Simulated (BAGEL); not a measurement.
# ZnHBrO (SMILES [OH][Zn][Br]) at PBE0/def2-SVPD (density fitting with qzvpp-jkfit)

What is the energy change on altering one bond length of ZnHBrO at PBE0/def2-SVPD (density fitting with qzvpp-jkfit)? 

Program for the calculation: BAGEL 1.2.2.

14 further runs of the same task are left out: 4 that didn't finish, 10 set aside as unsound or not needed. Runs told in other sessions of the task aren't counted.

### 1 Starting point

ZnHBrO has 4 atoms, charge 0, and is taken as a singlet. SMILES: `[OH][Zn][Br]`. The coordinates come from a PBE0-D4/def2-TZVP relaxation.

Bond lengths: O1–Zn2 1.769 Å, Zn2–Br3 2.221 Å, O1–H4 0.959 Å. Angles: O1–Zn2–Br3 176.2°, Zn2–O1–H4 115.5°.

### 2 A single-point energy at PBE0/def2-SVPD (density fitting with qzvpp-jkfit)

Contents of job.json:

```json
{ "bagel": [

{
  "title": "molecule",
  "basis": "def2-svpd.json",
  "df_basis": "qzvpp-jkfit",
  "angstrom": true,
  "geometry": [
    { "atom": "O", "xyz": [      -0.886200,       0.916800,      -0.375300 ] },
    { "atom": "Zn", "xyz": [       0.386000,      -0.140400,       0.252000 ] },
    { "atom": "Br", "xyz": [       2.029000,      -1.354300,       1.122800 ] },
    { "atom": "H", "xyz": [      -1.473300,       0.517500,      -1.019800 ] }
  ]
},

{
  "title": "ks",
  "xc_func": "pbe0"
},

{
  "title": "print",
  "file": "orbitals.molden",
  "orbitals": true
}

]}
```

The basis set def2-SVPD is read from a file made from the Basis Set Exchange's data (not shown).

Launch:

```sh
$ BAGEL_NUM_THREADS=1 BAGEL job.json > job.out
```

Standard output:

```text
* using 1 threads per process

  ===============================================================
  ===============================================================

  *** Geometry ***

  { "atom" : "O", "xyz" : [     -1.674675,      1.732501,     -0.709214 ] },
  { "atom" : "Zn", "xyz" : [      0.729434,     -0.265318,      0.476211 ] },
  { "atom" : "Br", "xyz" : [      3.834254,     -2.559256,      2.121784 ] },
  { "atom" : "H", "xyz" : [     -2.784134,      0.977933,     -1.927143 ] },

  Number of auxiliary basis functions:      625

  Since a DF basis is specified, we compute 2- and 3-index integrals:
    o Being stored without compression. Storage requirement is 0.056 GB

  Number of basis functions:      106
  Number of electrons      :       74

    * METHOD: MOLECULE                             0.33

  *** Kohn-Sham DFT ***

    * Removing 5348 points whose weight is below 1.00e-10
    * Grid points: 54276

  === Nuclear Repulsion ===
   374.4451563970

       - DIIS with orbital gradients will be used.

  === KS iteration (pbe0 / def2-svpd.json) ===
      0      -4299.82484551          0.10739285           0.39
      1      -3745.13473744          0.33649333           0.41
      2      -4261.90836199          0.12013042           0.42
      3      -4008.29462160          0.30318420           0.36
      4      -4234.50577839          0.23485317           0.39
      5      -4396.93724464          0.15103037           0.37
      6      -4273.80165778          0.30449479           0.36
      7      -4270.56864413          0.31163429           0.38
      8      -4275.52404849          0.17779724           0.36
      9      -4403.21785624          0.13166060           0.38
     10      -4426.07365251          0.05198273           0.35
     11      -4427.17436262          0.04114626           0.45
     12      -4428.15891005          0.01012192           0.36
     13      -4428.21430665          0.00319164           0.41
     14      -4428.21969256          0.00071730           0.38
     15      -4428.21997329          0.00008272           0.36
     16      -4428.21997676          0.00003556           0.39
     17      -4428.21997737          0.00000764           0.38
     18      -4428.21997740          0.00000530           0.36
     19      -4428.21997742          0.00000064           0.39
     20      -4428.21997742          0.00000042           0.36
     21      -4428.21997742          0.00000013           0.35
     22      -4428.21997742          0.00000003           0.35
     23      -4428.21997742          0.00000001           0.36
    * SCF iteration converged.

    * Permanent dipole moment:
           (    0.339154,     0.258711,     0.383576) a.u.

    * METHOD: KS                                   9.35

    * METHOD: PRINT                                0.01

  ===============================================================
```

Run time: 10 s. Hardware: 1 thread of Intel Xeon 6975P-C (Granite Rapids), shared host; peak memory 0.37 GiB.

### 3 The distorted shape, same level

Contents of input.json:

```json
{ "bagel" : [

{
  "title" : "molecule",
  "basis" : "def2-svpd.json",
  "df_basis" : "qzvpp-jkfit",
  "angstrom" : "true",
  "geometry" : [
    { "atom" : "O", "xyz" : [      -2.200620,       1.887935,      -1.071950 ] },
    { "atom" : "Zn", "xyz" : [      -0.928420,       0.830735,      -0.444650 ] },
    { "atom" : "Br", "xyz" : [       2.029000,      -1.354300,       1.122800 ] },
    { "atom" : "H", "xyz" : [      -2.787720,       1.488635,      -1.716450 ] }
  ]
},

{ "title" : "ks", "xc_func" : "pbe0" },

{ "title" : "print", "file" : "orbitals.molden", "orbitals" : "true" }

]}
```

The basis set def2-SVPD is read from a file made from the Basis Set Exchange's data (not shown).

Launch:

```sh
$ BAGEL_NUM_THREADS=1 BAGEL input.json > input.out
```

Standard output:

```text
* using 1 threads per process

  ===============================================================
  ===============================================================

  *** Geometry ***

  { "atom" : "O", "xyz" : [     -4.158569,      3.567680,     -2.025692 ] },
  { "atom" : "Zn", "xyz" : [     -1.754460,      1.569862,     -0.840267 ] },
  { "atom" : "Br", "xyz" : [      3.834254,     -2.559256,      2.121784 ] },
  { "atom" : "H", "xyz" : [     -5.268027,      2.813112,     -3.243620 ] },

  Number of auxiliary basis functions:      625

  Since a DF basis is specified, we compute 2- and 3-index integrals:
    o Being stored without compression. Storage requirement is 0.056 GB

  Number of basis functions:      106
  Number of electrons      :       74

    * METHOD: MOLECULE                             0.33

  *** Kohn-Sham DFT ***

    * Removing 4543 points whose weight is below 1.00e-10
    * Grid points: 55081

  === Nuclear Repulsion ===
   250.6364931052

       - DIIS with orbital gradients will be used.

  === KS iteration (pbe0 / def2-svpd.json) ===
      0      -4299.71612308          0.09840438           0.47
      1      -3758.34470111          0.33673427           0.47
      2      -4256.90875032          0.10753207           0.43
      3      -3984.45524826          0.27707943           0.40
      4      -4216.18136715          0.24244395           0.43
      5      -4223.43067166          0.22655559           0.41
      6      -4399.47604907          0.10258777           0.40
      7      -4409.02461798          0.12580849           0.38
      8      -4269.75344206          0.13321329           0.39
      9      -4403.97429755          0.10277421           0.42
     10      -4426.72745086          0.03606134           0.46
     11      -4421.32881165          0.03271973           0.41
     12      -4427.78838926          0.01195047           0.38
     13      -4428.01620318          0.00581191           0.39
     14      -4428.08484332          0.00260259           0.38
     15      -4428.08772783          0.00199252           0.36
     16      -4428.08756492          0.00119819           0.36
     17      -4428.08862097          0.00085042           0.37
     18      -4428.08967868          0.00017483           0.41
     19      -4428.08970760          0.00003695           0.38
     20      -4428.08970914          0.00000964           0.36
     21      -4428.08970925          0.00000177           0.36
     22      -4428.08970925          0.00000127           0.44
     23      -4428.08970926          0.00000013           0.45
     24      -4428.08970926          0.00000005           0.47
     25      -4428.08970926          0.00000003           0.38
     26      -4428.08970926          0.00000001           0.37
     27      -4428.08970926          0.00000001           0.41
     28      -4428.08970926          0.00000001           0.39
     29      -4428.08970926          0.00000000           0.41
    * SCF iteration converged.

    * Permanent dipole moment:
           (    2.013627,    -0.995490,     1.264233) a.u.

    * METHOD: KS                                  12.38

    * METHOD: PRINT                                0.01

  ===============================================================
```

Run time: 13 s. Hardware: 1 thread of Intel Xeon 6975P-C (Granite Rapids), shared host; peak memory 0.37 GiB.

### 4 Outcome

At PBE0/def2-SVPD (density fitting with qzvpp-jkfit):

```
                                                           quantity           value
                                          first shape: total energy  -4428.21998 Eh
                                         first shape: dipole moment          1.46 D
                                           first shape: HOMO energy        -8.47 eV
                                           first shape: LUMO energy        -1.55 eV
                                         first shape: HOMO–LUMO gap         6.91 eV
                                      distorted shape: total energy  -4428.08971 Eh
                                     distorted shape: dipole moment          6.55 D
                                       distorted shape: HOMO energy        -6.98 eV
                                       distorted shape: LUMO energy        -5.13 eV
                                     distorted shape: HOMO–LUMO gap         1.85 eV
energy change with the Zn2–Br3 bond stretched from 2.221 to 3.997 Å        3.545 eV
```

In words: One bond (distorted shape) is far stretched, which a spin-restricted single reference describes badly; a broken-symmetry solution may lie lower. With the Zn2–Br3 bond stretched from 2.221 to 3.997 Å the energy rises by 3.54 eV (342 kJ/mol). The first shape isn't relaxed at this level, so the change isn't measured from a minimum. A restricted reference can't describe the breaking bond well at this length.
